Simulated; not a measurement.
# NaSe: the cost of one run

Method: DFT PBE, scalar-relativistic, plane waves, PAW.

1 further run of the same task is left out (it didn't finish).

## Step 1: Starting point

Symmetry: P6_3mc, No. 186, hexagonal system. The conventional cell has a = 4.240 Å, b = 4.240 Å, c = 6.790 Å, α = 90.00°, β = 90.00°, γ = 120.00°. Na (site symmetry 3m) is surrounded by 4 Se at 2.58 to 2.59 Å. Around Se (site symmetry 3m) lie 4 Na at 2.58 to 2.59 Å.

As a file:

```xyz
4
Lattice="4.2399 0.0000 0.0000 -2.1200 3.6719 0.0000 0.0000 0.0000 6.7901" Properties=species:S:1:pos:R:3 pbc="T T T"
Na    0.0000    2.4479    0.0000
Na    2.1200    1.2240    3.3950
Se    0.0000    2.4479    2.5945
Se    2.1200    1.2240    5.9895
```

This is candidate A: wurtzite type (P6_3mc, No. 186).

(A quick probe on a coarse mesh, which set the mesh and smearing, is not shown.)

## Step 3: A loose first relaxation (candidate A)

File input.yaml:

```yaml
crystal:
  lattice:
    - [4.2399029065, 0.0, 0.0]
    - [-2.1199514532, 3.6718636266, 0.0]
    - [0.0, 0.0, 6.7900582906]
  atoms:
    - { symbol: Na, position: [0.3333333333, 0.6666666667, 0.0] }
    - { symbol: Na, position: [0.6666666667, 0.3333333333, 0.5] }
    - { symbol: Se, position: [0.3333333333, 0.6666666667, 0.3821] }
    - { symbol: Se, position: [0.6666666667, 0.3333333333, 0.8821] }
basis:
  ecutwfc: 420
kpoints:
  mp_grid: { grid: [6, 6, 4] }
hamiltonian:
  xc: pbe
scf:
  occupations: { method: gaussian, width: 0.1 }
  lower_state_search: "off"
output:
  forces: true
  stress: true
  eigenvalues: true
relax:
  adjacent_minimum: "off"
  f_tol: 0.04
  max_steps: 70
  cell: { stress_tol: 0.4 }
```

The run is started by

```bash
$ dft run input.yaml --threads 1 --pin off --max-ram 2560MiB --backend cpu --events-out ev --progress --plain --runs-dir out
```

Q: Estimate wall time and peak memory on 1 thread of Arm Neoverse V1, shared host.

About 75 s, with a peak of 0.36 GiB.
